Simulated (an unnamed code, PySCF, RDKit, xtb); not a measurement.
# MgSi2H6O2: which of the isomers drawn lies lowest?, part 2 of 2

A sample of isomers of MgSi2H6O2 is drawn. Aim: find which of them has the lowest free energy at 298.15 K, then its properties. The sample is small against all isomers, and the most stable one of this formula need not be in it. One structure proposed beforehand is put among the starts (marked given), to see whether the search confirms or beats it.

xtb, the unnamed code and PySCF; isolated molecules. Earlier steps stand in the parts before.

### 10 The final energy

Single points at CCSD(T)/def2-SVP + MP2/def2-TZVPP - MP2/def2-SVP on the refined geometries decide the order.

c843ar, CCSD(T)/def2-SVP:

File input.yaml:

```yaml
crystal:
  periodic: [false, false, false]
  atoms:
    - symbol: Mg
      position_ang: [0.005807, -0.005799, 0.002371]
    - symbol: O
      position_ang: [-0.298270, 1.166412, 1.323729]
    - symbol: O
      position_ang: [0.310021, -1.178374, -1.318632]
    - symbol: Si
      position_ang: [-0.576429, 2.238593, 2.530321]
    - symbol: Si
      position_ang: [0.588305, -2.248989, -2.526586]
    - symbol: H
      position_ang: [0.010607, 1.763848, 3.825824]
    - symbol: H
      position_ang: [0.028845, 3.575011, 2.220564]
    - symbol: H
      position_ang: [-2.045782, 2.445200, 2.746318]
    - symbol: H
      position_ang: [1.373586, -3.428951, -2.037350]
    - symbol: H
      position_ang: [-0.696279, -2.765398, -3.102357]
    - symbol: H
      position_ang: [1.365087, -1.618755, -3.643599]
basis:
  gaussian:
    orbitals: def2-SVP
correlation:
  method: ccsd_t
  frozen_orbitals: {Mg: 1, Si: 5, H: 0, O: 1}
```

Run with:

```
$ dft run input.yaml --threads 2 --pin off --max-ram 5220MiB --events-out events.jsonl --progress --plain --runs-dir runs
```

Log (excerpt; [...] marks lines left out):

```text
Warning: RAYON_NUM_THREADS=2 ignored (pool sized by the plan → 2); use --threads N
Functional definition: HF
  name "HF"
[...]
1044 factors; integrals over basis functions are off by at most 1.1e-3 eV
[...]
mean field -25320.36467762 eV, -930.5062391430 hartree, gradient 1.1e-6 eV, S^2 0.000000; 0 other end points of the search recorded, 0 dependent functions left out
13 core orbitals not correlated: weight in the atoms' cores, before any rotation towards them, 1.000 or more for the frozen orbitals, at most 0.000 for the correlated occupied ones
reference -25320.36467762 eV, -930.5062391430 hartree; 18, 18 occupied and 81, 81 virtual orbitals, 1044 factors
second order -16.50327467 eV of doubles, -0.00000000 eV of singles
cycle   1  -17.07140656 eV  change   -5.7e-1 eV  update   1.2e-1
[...]
cycle   9  -17.75445133 eV  change   -4.4e-6 eV  update   1.4e-5
perturbative correction -0.37518861 eV, -0.0137879271 hartree
Total energy: -25338.49431756 eV, -931.1724911219 hartree
```

It took 11 s on 2 threads of Arm Neoverse V2, shared host; peak memory 0.55 GiB.

### 11 c843ar at MP2/def2-TZVPP

Edit input.yaml of step 10 so:

```diff
@@ -26,6 +26,3 @@
 basis:
-  gaussian:
-    orbitals: def2-SVP
-correlation:
-  method: ccsd_t
-  frozen_orbitals: {Mg: 1, Si: 5, H: 0, O: 1}
+  gaussian: {orbitals: def2-TZVPP}
+correlation: {method: mp2, frozen_orbitals: {Mg: 1, Si: 5, H: 0, O: 1}}
```

Run with:

```
$ dft run input.yaml --threads 2 --pin off --max-ram 5220MiB --events-out events.jsonl --progress --plain --runs-dir runs
```

Log:

```text
Warning: RAYON_NUM_THREADS=2 ignored (pool sized by the plan → 2); use --threads N
[... 2 set-up lines as earlier in the session ...]
  exchange = exact_x
  correlation = 0
1614 factors; integrals over basis functions are off by at most 8.4e-4 eV
mean field evaluation 1: about -25326.2310 eV, gradient 5.9e1 eV
mean field evaluation 2: about -25326.4805 eV, gradient 6.0e1 eV
mean field evaluation 4: about -25333.0999 eV, gradient 3.7e0 eV
mean field evaluation 8: about -25333.1821 eV, gradient 1.9e-1 eV
mean field -25333.18232906 eV, -930.9772791452 hartree, gradient 7.4e-6 eV, S^2 0.000000; 0 other end points of the search recorded, 0 dependent functions left out
13 core orbitals not correlated: weight in the atoms' cores, before any rotation towards them, 1.000 or more for the frozen orbitals, at most 0.000 for the correlated occupied ones
reference -25333.18232906 eV, -930.9772791452 hartree; 18, 18 occupied and 231, 231 virtual orbitals, 1614 factors
second order -25.20338229 eV of doubles, -0.00000000 eV of singles
Total energy: -25358.38571135 eV, -931.9034863609 hartree
```

It took 4.5 s on 2 threads of Arm Neoverse V2, shared host; peak memory 0.59 GiB.

### 12 Free energies and the winner

Energies in kcal/mol from c843ar; G adds the thermal terms to the CCSD(T)/def2-SVP + MP2/def2-TZVPP - MP2/def2-SVP energy. The columns left of the relaxed level are at the tight-binding geometries, except for labels with r, relaxed at the screening level.

| label | SMILES | spin | r2SCAN-D4/def2-SVP | PBE0-D4/def2-SVP | HF/def2-SVP | MP2/def2-SVP | CCSD(T)/def2-SVP + MP2/def2-TZVPP - MP2/def2-SVP | G | share at equilibrium | T1 |
| --- | --- | --- | --- | --- | --- | --- | --- | --- | --- | --- |
| c843ar | [SiH3][O][Mg][O][SiH3] ‡ | singlet | 0.0 | 0.0 | 0.0 | 0.0 | 0.0 | 0.0 | 100.0 % | 0.013 |

‡ marks the bonded skeleton alone, with all bonds drawn single: no Lewis structure was assigned that passes a check against the bond lengths.

Lowest found: c843ar, `[SiH3][O][Mg][O][SiH3]` ‡, a singlet. Bond lengths: Mg1–O2 1.792 Å, Mg1–O3 1.792 Å, O2–Si4 1.638 Å, O3–Si5 1.638 Å, Si4–H6 1.499 Å, Si4–H7 1.499 Å, Si4–H8 1.499 Å, Si5–H9 1.499 Å, Si5–H10 1.499 Å, Si5–H11 1.499 Å. Some angles: Mg1–O2–Si4 180.0°, O2–Mg1–O3 180.0°, Mg1–O3–Si5 180.0°, O2–Si4–H6 111.3°, O2–Si4–H7 111.3°, O2–Si4–H8 111.3°, O3–Si5–H9 111.3°, O3–Si5–H10 111.3°, O3–Si5–H11 111.3°, H6–Si4–H7 107.6°.

```xyz
11

Mg    0.0058   -0.0058    0.0024
O    -0.2983    1.1664    1.3237
O     0.3100   -1.1784   -1.3186
Si   -0.5764    2.2386    2.5303
Si    0.5883   -2.2490   -2.5266
H     0.0106    1.7638    3.8258
H     0.0288    3.5750    2.2206
H    -2.0458    2.4452    2.7463
H     1.3736   -3.4290   -2.0373
H    -0.6963   -2.7654   -3.1024
H     1.3651   -1.6188   -3.6436
```

‡ marks the bonded skeleton alone, with all bonds drawn single: no Lewis structure was assigned that passes a check against the bond lengths.

### 13 Density, orbitals and dipole (PBE0/def2-TZVPD)

Edit input.yaml of step 11 so:

```diff
@@ -26,3 +26,6 @@
 basis:
-  gaussian: {orbitals: def2-TZVPP}
-correlation: {method: mp2, frozen_orbitals: {Mg: 1, Si: 5, H: 0, O: 1}}
+  gaussian:
+    orbitals: def2-TZVPD
+hamiltonian:
+  xc: pbe0
+output: {forces: true, orbitals: {seedname: orbitals}}
```

Run with:

```
$ dft run input.yaml --threads 2 --pin off --max-ram 5220MiB --events-out events.jsonl --progress --plain --runs-dir runs
```

Log (excerpt; [...] marks lines left out):

```text
Warning: RAYON_NUM_THREADS=2 ignored (pool sized by the plan → 2); use --threads N
[... 2 set-up lines as earlier in the session ...]
[...]
1574 factors; their error is unknown
[...]
mean field -25384.37738601 eV, -932.8586627867 hartree, gradient 8.3e-6 eV, S^2 0.000000; 0 other end points of the search recorded, 0 dependent functions left out
[...]
reference -25384.37743580 eV, -932.8586646167 hartree; 31, 31 occupied and 224, 224 virtual orbitals, 1574 factors
Total energy: -25384.37743580 eV, -932.8586646167 hartree
Atom 0 at     0.005807    -0.005799     0.002371 Å, force     0.000104    -0.000326     0.000321 eV/Å
Atom 1 at    -0.298270     1.166412     1.323729 Å, force    -0.116855     0.449934     0.506027 eV/Å
Atom 2 at     0.310021    -1.178374    -1.318632 Å, force     0.116557    -0.449124    -0.506859 eV/Å
Atom 3 at    -0.576429     2.238593     2.530321 Å, force     0.112545    -0.432841    -0.488190 eV/Å
Atom 4 at     0.588305    -2.248989    -2.526586 Å, force    -0.111828     0.433625     0.487683 eV/Å
Atom 5 at     0.010607     1.763848     3.825824 Å, force    -0.048076     0.026149    -0.131905 eV/Å
Atom 6 at     0.028845     3.575011     2.220564 Å, force    -0.049067    -0.133416     0.009760 eV/Å
Atom 7 at    -2.045782     2.445200     2.746318 Å, force     0.133715    -0.034295    -0.036310 eV/Å
Atom 8 at     1.373586    -3.428951    -2.037350 Å, force    -0.074106     0.119412    -0.025433 eV/Å
Atom 9 at    -0.696279    -2.765398    -3.102357 Å, force     0.109425     0.060650     0.069014 eV/Å
Atom 10 at     1.365087    -1.618755    -3.643599 Å, force    -0.072414    -0.039768     0.115891 eV/Å
Dipole moment:    -0.000159    -0.000016    -0.000023 e Å
```

Wall time 8.4 s (2 threads of Arm Neoverse V2, shared host); peak memory 0.82 GiB.

### 14 Electronic excitations (TD-PBE0/def2-SVPD)

An in-house driver calls PySCF's response routines at TD-PBE0/def2-SVPD; it has no typed input.

Log:

```text
coarse grid: 10768 points
cycle   1  E = -932.0108747640  dE =  1.298e-01  |g| = 1.183e+00  |ddm| = 4.443e+00
cycle   2  E = -931.0161619621  dE =  9.947e-01  |g| = 2.441e+00  |ddm| = 3.003e+00
cycle   3  E = -932.2844180419  dE = -1.268e+00  |g| = 9.004e-02  |ddm| = 2.213e+00
cycle   4  E = -932.2865870127  dE = -2.169e-03  |g| = 1.605e-02  |ddm| = 2.198e-01
cycle   5  E = -932.2866734083  dE = -8.640e-05  |g| = 2.608e-03  |ddm| = 3.642e-02
cycle   6  E = -932.2866753539  dE = -1.946e-06  |g| = 7.764e-04  |ddm| = 5.729e-03
final grid: 90032 points
cycle   7  E = -932.4046583468  dE = -7.422e-06  |g| = 6.742e-03  |ddm| = 6.636e-02
cycle   8  E = -932.4046391407  dE =  1.921e-05  |g| = 1.204e-02  |ddm| = 1.693e-02
cycle   9  E = -932.4046669035  dE = -2.776e-05  |g| = 2.382e-04  |ddm| = 9.828e-03
cycle  10  E = -932.4046669172  dE = -1.366e-08  |g| = 5.225e-05  |ddm| = 5.780e-04
cycle  11  E = -932.4046669179  dE = -7.492e-10  |g| = 1.920e-05  |ddm| = 1.204e-04
converged SCF energy = -932.4046669179

Static polarisability (au): isotropic 79.372, principal 72.254 72.256 93.607

Singlet excitations
state   eV       nm        f      main configurations
  1   5.3790    230.5   0.00000   H->L 0.97
  2   5.3797    230.5   0.00000   H-1->L 0.97
  3   5.5184    224.7   0.02671   H-2->L 0.97
  4   5.5192    224.6   0.02673   H-3->L 0.97
  5   7.1469    173.5   0.00000   H->L+1 0.52, H-1->L+2 0.44
  6   7.1469    173.5   0.00000   H->L+2 0.48, H-1->L+1 0.47
  7   7.1559    173.3   0.00000   H-1->L+2 0.52, H->L+1 0.44
  8   7.2294    171.5   0.00431   H-2->L+2 0.26, H-3->L+1 0.26, H-2->L+1 0.23

Triplet excitations (Tamm-Dancoff, eV): 5.2225 5.2232 5.3035
```

The roots found:

| excited state | energy (eV) | strength |
| --- | --- | --- |
| 1 | 5.379 | 0.0000 |
| 2 | 5.380 | 0.0000 |
| 3 | 5.518 | 0.0267 |
| 4 | 5.519 | 0.0267 |
| 5 | 7.147 | 0.0000 |
| 6 | 7.147 | 0.0000 |
| 7 | 7.156 | 0.0000 |
| 8 | 7.229 | 0.0043 |

### 15 NMR shieldings (GIAO PBE0/pcSseg-1)

An in-house driver calls PySCF's response routines at GIAO PBE0/pcSseg-1; it has no typed input.

Log:

```text
coarse grid: 10768 points
cycle   1  E = -932.3759969162  dE =  1.620e-01  |g| = 1.255e+00  |ddm| = 3.165e+00
cycle   2  E = -931.4754677343  dE =  9.005e-01  |g| = 2.419e+00  |ddm| = 3.058e+00
cycle   3  E = -932.6601899444  dE = -1.185e+00  |g| = 1.098e-01  |ddm| = 2.455e+00
cycle   4  E = -932.6629965012  dE = -2.807e-03  |g| = 1.894e-02  |ddm| = 1.314e-01
cycle   5  E = -932.6630575398  dE = -6.104e-05  |g| = 2.574e-03  |ddm| = 1.863e-02
cycle   6  E = -932.6630582692  dE = -7.294e-07  |g| = 4.701e-04  |ddm| = 2.322e-03
final grid: 90032 points
cycle   7  E = -932.7114474510  dE = -1.190e-05  |g| = 7.805e-03  |ddm| = 9.857e-03
cycle   8  E = -932.7114288704  dE =  1.858e-05  |g| = 1.276e-02  |ddm| = 1.248e-02
cycle   9  E = -932.7114570004  dE = -2.813e-05  |g| = 7.207e-04  |ddm| = 8.483e-03
cycle  10  E = -932.7114570689  dE = -6.849e-08  |g| = 5.621e-05  |ddm| = 3.937e-04
cycle  11  E = -932.7114570695  dE = -5.430e-10  |g| = 2.051e-05  |ddm| = 6.218e-05
converged SCF energy = -932.7114570695

GIAO shielding tensors (ppm)
atom      isotropic    diamagn.    paramagn.     s11        s22        s33       span
  0 Mg     537.955     709.192    -171.237    453.067    453.070    707.728    254.661
  1 O      366.423     406.483     -40.060    325.741    386.756    386.772     61.031
  2 O      366.429     406.496     -40.068    325.737    386.762    386.787     61.049
  3 Si     394.625     878.266    -483.641    346.633    346.643    490.597    143.964
  4 Si     394.625     878.267    -483.642    346.632    346.643    490.599    143.967
  5 H       26.143      27.835      -1.692     22.974     24.357     31.098      8.123
  6 H       26.143      27.842      -1.699     22.974     24.358     31.097      8.123
  7 H       26.143      27.843      -1.700     22.974     24.358     31.098      8.123
  8 H       26.143      27.833      -1.690     22.974     24.357     31.098      8.123
  9 H       26.143      27.840      -1.697     22.974     24.357     31.098      8.123
 10 H       26.143      27.840      -1.697     22.974     24.358     31.097      8.123
```

Isotropic shieldings (absolute, not shifts):

| atoms | shielding (ppm) |
| --- | --- |
| Mg1 | 538.0 |
| O2 | 366.4 |
| O3 | 366.4 |
| Si4 | 394.6 |
| Si5 | 394.6 |
| H6 | 26.14 |
| H7 | 26.14 |
| H8 | 26.14 |
| H9 | 26.14 |
| H10 | 26.14 |
| H11 | 26.14 |

### 16 The cation at the same geometry (PBE0/def2-TZVPD)

Edit input.yaml of step 13 so:

```diff
@@ -26,6 +26,5 @@
 basis:
-  gaussian:
-    orbitals: def2-TZVPD
-hamiltonian:
-  xc: pbe0
-output: {forces: true, orbitals: {seedname: orbitals}}
+  gaussian: {orbitals: def2-TZVPD}
+magnetization: {spin_polarized: true, initial_magnetization: 1}
+total_charge: 1
+hamiltonian: {xc: {name: PBE0}}
```

Run with:

```
$ dft run input.yaml --threads 2 --pin off --max-ram 5220MiB --events-out events.jsonl --progress --plain --runs-dir runs
```

Log (excerpt; [...] marks lines left out):

```text
Warning: RAYON_NUM_THREADS=2 ignored (pool sized by the plan → 2); use --threads N
[... 2 set-up lines as earlier in the session ...]
[...]
1574 factors; their error is unknown
[...]
mean field -25374.57189975 eV, -932.4983178134 hartree, gradient 1.4e-6 eV, S^2 0.758782; 14 other end points of the search recorded, 0 dependent functions left out
reference -25374.57195330 eV, -932.4983197811 hartree; 31, 30 occupied and 224, 225 virtual orbitals, 1574 factors
Total energy: -25374.57195330 eV, -932.4983197811 hartree
```

It took 4.3 min on 2 threads of Arm Neoverse V2, shared host; peak memory 1.5 GiB.

Difference from the parent: 9.81 eV.

### 17 The anion at the same geometry (PBE0/def2-TZVPD)

File input.yaml:

```yaml
basis:
  gaussian:
    orbitals: def2-TZVPD
crystal:
  periodic: [false, false, false]
  atoms:
    - {symbol: Mg, position_ang: [0.005807, -0.005799, 0.002371]}
    - {symbol: O, position_ang: [-0.298270, 1.166412, 1.323729]}
    - {symbol: O, position_ang: [0.310021, -1.178374, -1.318632]}
    - {symbol: Si, position_ang: [-0.576429, 2.238593, 2.530321]}
    - {symbol: Si, position_ang: [0.588305, -2.248989, -2.526586]}
    - {symbol: H, position_ang: [0.010607, 1.763848, 3.825824]}
    - {symbol: H, position_ang: [0.028845, 3.575011, 2.220564]}
    - {symbol: H, position_ang: [-2.045782, 2.445200, 2.746318]}
    - {symbol: H, position_ang: [1.373586, -3.428951, -2.037350]}
    - {symbol: H, position_ang: [-0.696279, -2.765398, -3.102357]}
    - {symbol: H, position_ang: [1.365087, -1.618755, -3.643599]}
magnetization:
  spin_polarized: true
  initial_magnetization: 1
hamiltonian:
  xc: {name: PBE0}
scf:
  lower_state_search: off
total_charge: -1
```

Run with:

```
$ dft run input.yaml --threads 2 --pin off --max-ram 5220MiB --events-out events.jsonl --progress --plain --runs-dir runs
```

Log (excerpt; [...] marks lines left out):

```text
Warning: RAYON_NUM_THREADS=2 ignored (pool sized by the plan → 2); use --threads N
[... 2 set-up lines as earlier in the session ...]
[...]
1574 factors; their error is unknown
[...]
mean field -25384.83140422 eV, -932.8753476485 hartree, gradient 6.6e-6 eV, S^2 0.751132; 0 other end points of the search recorded, 0 dependent functions left out
reference -25384.83145766 eV, -932.8753496123 hartree; 32, 31 occupied and 223, 224 virtual orbitals, 1574 factors
Total energy: -25384.83145766 eV, -932.8753496123 hartree
Checks for a lower state left out: stability, starts, cluster_reference, orbital_swaps, neighbouring_geometries, increment
```

Run time: 8.1 s. Hardware: 2 threads of Arm Neoverse V2, shared host; peak memory 0.89 GiB.

Parent less the species with the added electron: 0.45 eV.

### 18 The triplet at the same geometry (PBE0/def2-TZVPD)

Edit input.yaml of step 17 so:

```diff
@@ -1,4 +1 @@
-basis:
-  gaussian:
-    orbitals: def2-TZVPD
 crystal:
@@ -17,9 +14,9 @@
     - {symbol: H, position_ang: [1.365087, -1.618755, -3.643599]}
+basis:
+  gaussian:
+    orbitals: def2-TZVPD
 magnetization:
   spin_polarized: true
-  initial_magnetization: 1
+  initial_magnetization: 2
 hamiltonian:
   xc: {name: PBE0}
-scf:
-  lower_state_search: off
-total_charge: -1
```

Run with:

```
$ dft run input.yaml --threads 2 --pin off --max-ram 5220MiB --events-out events.jsonl --progress --plain --runs-dir runs
```

Log (excerpt; [...] marks lines left out):

```text
Warning: RAYON_NUM_THREADS=2 ignored (pool sized by the plan → 2); use --threads N
[... 2 set-up lines as earlier in the session ...]
[...]
1574 factors; their error is unknown
[...]
mean field -25379.24508850 eV, -932.6700543321 hartree, gradient 4.5e-6 eV, S^2 2.009095; 8 other end points of the search recorded, 0 dependent functions left out
reference -25379.24513788 eV, -932.6700561470 hartree; 32, 30 occupied and 223, 225 virtual orbitals, 1574 factors
Total energy: -25379.24513788 eV, -932.6700561470 hartree
```

Run time: 4.2 min. Hardware: 2 threads of Arm Neoverse V2, shared host; peak memory 1.6 GiB.

It lies 5.13 eV above the singlet.

### 19 Summary of results

This closing draws on all 2 parts.

| quantity | value |
| --- | --- |
| lowest structure found | [SiH3][O][Mg][O][SiH3] ‡, singlet |
| funnel | 8 starts, 3 minima at GFN2-xTB, 4 screening runs, 1 rescued, 3 relaxed, 1 ranked |
| dipole moment (PBE0/def2-TZVPD) | 0.00 D |
| HOMO energy (PBE0/def2-TZVPD) | -8.19 eV |
| LUMO energy (PBE0/def2-TZVPD) | -1.65 eV |
| HOMO–LUMO gap (PBE0/def2-TZVPD) | 6.55 eV |
| lowest excitation (TD-PBE0/def2-SVPD) | 5.38 eV (f = 0.000) |
| lowest triplet excitation, same level, Tamm-Dancoff | 5.22 eV |
| vertical ionisation energy | 9.81 eV |
| vertical electron affinity | 0.45 eV |
| vertical triplet less singlet | +5.13 eV |

In words: `[SiH3][O][Mg][O][SiH3]` ‡ comes out lowest. Only this structure reached the final ranking, so no rival was compared at the last level. The structure proposed beforehand is the winner. The search is not exhaustive (a finite list of starts, one conformer a finalist), so a lower isomer can't be ruled out. Only 1 drawn pattern was tried, so whole families of isomers are missing, and the result ranks this sample alone. Bonds to the alkali or alkaline-earth atom are largely ionic, and its place along soft bends is ill-defined.

‡ marks the bonded skeleton alone, with all bonds drawn single: no Lewis structure was assigned that passes a check against the bond lengths.
